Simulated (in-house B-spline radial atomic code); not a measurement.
# Rn⁷⁺: ionisation energy by several methods

The task here is to estimate one member of a computed series from the others.

Program: in-house B-spline radial atomic code version 1. Level of theory: non-relativistic, several functionals, spin-polarised; spherical all-electron atom at the radial basis limit. These are calculated values, not measurements, unless marked.

### The system

```
element       : radon (Z = 86)
charge        : +7
electrons     : 79
configuration : [Xe] 4f14 5d10 6s1
nucleus       : point
```

The outer shells:

[Xe] 4f14 5d10 6s1
```
[Xe] core
4f [↑↓][↑↓][↑↓][↑↓][↑↓][↑↓][↑↓]
5d [↑↓][↑↓][↑↓][↑↓][↑↓]
6s [↑ ]
```

Where spins are not typed, each open shell is filled with up spins first.

Set-up of the first run:

The run's settings:

```ini
Z = 86
electrons = 79.0
configuration = [Xe] 4f14 5d10 6s1
hamiltonian = nr
method = tpssh
spin_polarised = True
```

Among the steps run: TPSSh, a global hybrid; AM05, a GGA; PBE0, a global hybrid; BP86, a GGA; LDA (PW92); revTPSS, a meta-GGA.

One table of the session follows, with a row left open; its other results are not shown here.

| method | ΔSCF (eV) |
| --- | --- |
| LDA (PW92) | 95.605 |
| AM05 | 95.006 |
| BP86 | 95.009 |
| revTPSS | 94.282 |
| TPSSh | ? |
| PBE0 | 94.592 |

**Question.** Estimate the row for TPSSh.

The run gave: ΔSCF (eV): 94.319. In the column «ΔSCF (eV)» it lies between revTPSS (94.282) and PBE0 (94.592).

To keep in mind: These runs leave out relativity, which matters at this nuclear charge.

Time and hardware: 6 timed runs behind this took 0.2 to 0.57 s of wall time each (median 0.32 s), on one thread (processor not recorded).
